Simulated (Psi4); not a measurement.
**GaH2I (SMILES [GaH2][I]): HF/3-21G**

What is the vertical ionisation energy of GaH2I at HF/3-21G? 

The results are computed with Psi4 1.11.

5 further runs of the same task are left out: 4 that didn't finish, 1 set aside as unsound or not needed.

## 1. The structure to begin with

GaH2I has 4 atoms, charge 0, and is taken as a singlet. SMILES: `[GaH2][I]`. Geometry: relaxed at PBE0-D4/def2-TZVP.

Bond lengths: Ga1–I2 2.491 Å, Ga1–H3 1.558 Å, Ga1–H4 1.558 Å. Angles: I2–Ga1–H3 115.9°, I2–Ga1–H4 115.9°, H3–Ga1–H4 128.2°.

## 2. Energy and forces at HF/3-21G

gah2i.xyz reads:

```xyz
4
GaH2I
Ga    -0.241800     0.031600    -0.115700
I      2.012900    -0.379900     0.860000
H     -1.396100    -0.855100     0.440200
H     -0.319500     1.143100    -1.204900
```

run.py reads:

```python
import psi4

psi4.set_memory('1600 MB')
psi4.set_num_threads(1)
psi4.core.set_output_file('psi4.out', False)

with open('gah2i.xyz') as f:
    atoms = ''.join(f.readlines()[2:])
geom = psi4.geometry('0 1\n' + atoms + 'symmetry c1\nno_reorient\nno_com')

psi4.set_options({
    'puream': True,
    'e_convergence': 1e-09,
    'd_convergence': 1e-08,
    'scf_type': 'pk',
})

e, wfn = psi4.gradient("scf/3-21G", return_wfn=True)
psi4.oeprop(wfn, "MAYER_INDICES", "WIBERG_LOWDIN_INDICES", "QUADRUPOLE")
print('gradient / Eh bohr^-1')
print(e.np.round(6))
print(f'energy = {wfn.energy():.10f} Eh')
```

Run with:

```
$ python run.py
```

psi4.out:

```text
[...]
  Running in c1 symmetry.
[...]
  Nuclear repulsion =  386.456548174530383
[...]
  Multiplicity = 1
[...]
  Nalpha       = 43
  Nbeta        = 43
[...]
    Number of basis functions: 57
[...]
   @RHF iter   1: -8801.88167613166297   -5.24077e+00   1.26592e-02 ADIIS/DIIS
[...]
   @RHF iter  10: -8802.32165015263308    5.45697e-12   1.66338e-09 DIIS
[...]
    Orbital Energies [Eh]
    ---------------------
    Doubly Occupied:
       1A   -1169.981933     2A   -376.451383     3A   -180.024807
       4A   -168.266882     5A   -168.266403     6A   -168.266317
       7A    -47.984797     8A    -42.243819     9A    -42.242725
      10A    -42.241718    11A    -37.797598    12A    -32.688117
      13A    -32.686217    14A    -32.685699    15A    -24.138409
      16A    -24.137936    17A    -24.137432    18A    -24.135758
      19A    -24.135725    20A     -7.230089    21A     -6.381869
      22A     -5.361251    23A     -5.354220    24A     -5.352643
      25A     -4.458399    26A     -4.456735    27A     -4.453498
      28A     -2.404090    29A     -2.401618    30A     -2.399857
      31A     -2.392747    32A     -2.392665    33A     -1.141109
      34A     -1.140382    35A     -1.136192    36A     -1.134702
[...]
  @RHF Final Energy: -8802.32165015263308
   => Energetics <=
    Nuclear Repulsion Energy =            386.4565481745303828
    One-Electron Energy =              -12924.9763440841725242
    Two-Electron Energy =                3736.1981457570086604
    Total Energy =                      -8802.3216501526330831
[...]
  -Total Gradient:
     Atom            X                  Y                   Z
    ------   -----------------  -----------------  -----------------
       1        0.019232802946    -0.003516879739     0.008336252130
       2       -0.022547368604     0.004114539907    -0.009758267443
       3        0.001827225679     0.000011397017     0.000456319358
       4        0.001487341801    -0.000609057631     0.000965694947
[...]
 Multipole Moments:
 ------------------------------------------------------------------------------------
     Multipole            Electronic (a.u.)      Nuclear  (a.u.)        Total (a.u.)
 ------------------------------------------------------------------------------------
 L = 1.  Multiply by 2.5417464519 to convert [e a0] to [Debye]
 Dipole X            :       -185.1512301          184.1959518           -0.9552783
 Dipole Y            :         35.8280178          -35.6536518            0.1743660
 Dipole Z            :        -78.3240504           77.9107625           -0.4132879
 Magnitude           :                                                    1.0553516
 L = 2.  Multiply by 1.3450342976 to convert [e a0^2] to [Debye ang]
 Quadrupole XX       :       -820.6644650          780.6607677          -40.0036973
 Quadrupole XY       :        142.4985937         -142.6191168           -0.1205232
[...]
```

The script printed:

```text
gradient / Eh bohr^-1
[[ 1.9233e-02 -3.5170e-03  8.3360e-03]
 [-2.2547e-02  4.1150e-03 -9.7580e-03]
 [ 1.8270e-03  1.1000e-05  4.5600e-04]
 [ 1.4870e-03 -6.0900e-04  9.6600e-04]]
energy = -8802.3216501526 Eh
```

Run time: 3.6 s. Hardware: 1 thread of Intel Xeon Platinum 8375C at 2.90GHz (Ice Lake), shared host; peak memory 0.21 GiB.

## 3. The doublet cation at the same level

job.in reads:

```
memory 1600 MB

molecule molecule1 {
  1 2
  Ga    -0.241800     0.031600    -0.115700
  I      2.012900    -0.379900     0.860000
  H     -1.396100    -0.855100     0.440200
  H     -0.319500     1.143100    -1.204900
  symmetry c1
  no_reorient
  no_com
}

set {
  reference     uhf
  puream        true
  e_convergence 1e-09
  d_convergence 1e-08
  scf_type      pk
  maxiter       200
}

e_tot, wfn = gradient("scf/3-21G", return_wfn=True)
oeprop(wfn, "DIPOLE", "MULLIKEN_CHARGES", "WIBERG_LOWDIN_INDICES")
print_variables()
```

Run with:

```
$ psi4 -n 1 job.in job.out
```

job.out:

```text
[...]
  Running in c1 symmetry.
[...]
  Nuclear repulsion =  386.456548174530383
[...]
  Multiplicity = 2
[...]
  Nalpha       = 43
  Nbeta        = 42
[...]
    Number of basis functions: 57
[...]
   @UHF iter   1: -8801.51245343459959   -4.87155e+00   1.33528e-02 DIIS/ADIIS
[...]
   @UHF iter  13: -8801.99339303378838    0.00000e+00   3.36802e-09 DIIS
[...]
   @S^2 Observed:                7.528951797E-01
[...]
    Orbital Energies [Eh]
    ---------------------
    Alpha Occupied:
       1A   -1170.290451     2A   -376.651218     3A   -180.332426
       4A   -168.576995     5A   -168.573725     6A   -168.573226
       7A    -48.185183     8A    -42.443923     9A    -42.443198
      10A    -42.441787    11A    -38.104920    12A    -32.999734
      13A    -32.992753    14A    -32.990862    15A    -24.447265
      16A    -24.446325    17A    -24.444692    18A    -24.440676
      19A    -24.440575    20A     -7.539047    21A     -6.582835
      22A     -5.677225    23A     -5.661989    24A     -5.654849
      25A     -4.658571    26A     -4.658298    27A     -4.653685
      28A     -2.715982    29A     -2.713608    30A     -2.706485
      31A     -2.695798    32A     -2.695223    33A     -1.343632
      34A     -1.341959    35A     -1.335767    36A     -1.335364
[...]
  @UHF Final Energy: -8801.99339303378838
   => Energetics <=
    Nuclear Repulsion Energy =            386.4565481745303828
    One-Electron Energy =              -12902.3873021252620674
    Two-Electron Energy =                3713.9373609169429074
    Total Energy =                      -8801.9933930337883794
  UHF NO Occupations:
  HONO-2 :   41  A 1.9995831
  HONO-1 :   42  A 1.9993794
[...]
  -Total Gradient:
     Atom            X                  Y                   Z
    ------   -----------------  -----------------  -----------------
       1        0.062783204397    -0.011465103034     0.027182269080
       2       -0.045728546872     0.008345406598    -0.019789083002
       3       -0.008496364498     0.001612033151    -0.003738824527
       4       -0.008558291201     0.001507662839    -0.003654362560
[...]
 Multipole Moments:
 ------------------------------------------------------------------------------------
     Multipole            Electronic (a.u.)      Nuclear  (a.u.)        Total (a.u.)
 ------------------------------------------------------------------------------------
 L = 1.  Multiply by 2.5417464519 to convert [e a0] to [Debye]
 Dipole X            :       -182.4861307          184.1959518            1.7098211
 Dipole Y            :         35.3179392          -35.6536518           -0.3357125
 Dipole Z            :        -77.1916853           77.9107625            0.7190772
 Magnitude           :                                                    1.8850101
[...]
  Mulliken Charges: (a.u.)
   Center  Symbol    Alpha    Beta     Spin     Total
       1    GA    15.07432 15.18069 -0.10638  0.74499
       2     I    26.81267 25.79770  1.01497  0.38963
       3     H     0.55651  0.51081  0.04570 -0.06731
       4     H     0.55651  0.51080  0.04571 -0.06731
   Total alpha = 43.00000, Total beta = 42.00000, Total charge =  1.00000
  Wiberg Bond Indices using Orthogonal Lowdin Orbitals:
  Total Bond Index:
  Irrep: 1 Size: 4 x 4
[...]
```

It took 3.6 s on 1 thread of Intel Xeon Platinum 8375C at 2.90GHz (Ice Lake), shared host; peak memory 0.21 GiB.

## 4. What came out

At HF/3-21G:

```
                                          quantity           value
                       singlet GaH2I: total energy  -8802.32165 Eh
                      singlet GaH2I: dipole moment          2.68 D
                        singlet GaH2I: HOMO energy        -9.79 eV
                        singlet GaH2I: LUMO energy         0.59 eV
                      singlet GaH2I: HOMO–LUMO gap        10.38 eV
           singlet GaH2I: largest force on an atom      1.281 eV/Å
                      doublet cation: total energy  -8801.99339 Eh
doublet cation: HOMO energy (highest over α and β)       -16.98 eV
 doublet cation: LUMO energy (lowest over α and β)        -8.12 eV
                              doublet cation: ⟨S²⟩           0.753
          doublet cation: largest force on an atom      3.567 eV/Å
vertical ionisation energy (to the doublet cation)        8.932 eV
```

In words: The vertical ionisation energy comes to 8.93 eV (862 kJ/mol). The largest force (singlet GaH2I) is 1.28 eV/Å: the shape isn't a stationary point for this species at this level. The negative HOMO energy of the first species, 9.79 eV, lies 0.86 eV above that difference. Relativity is left out (singlet GaH2I) although the molecule holds a heavy atom. Relativity is left out (doublet cation) although the molecule holds a heavy atom.
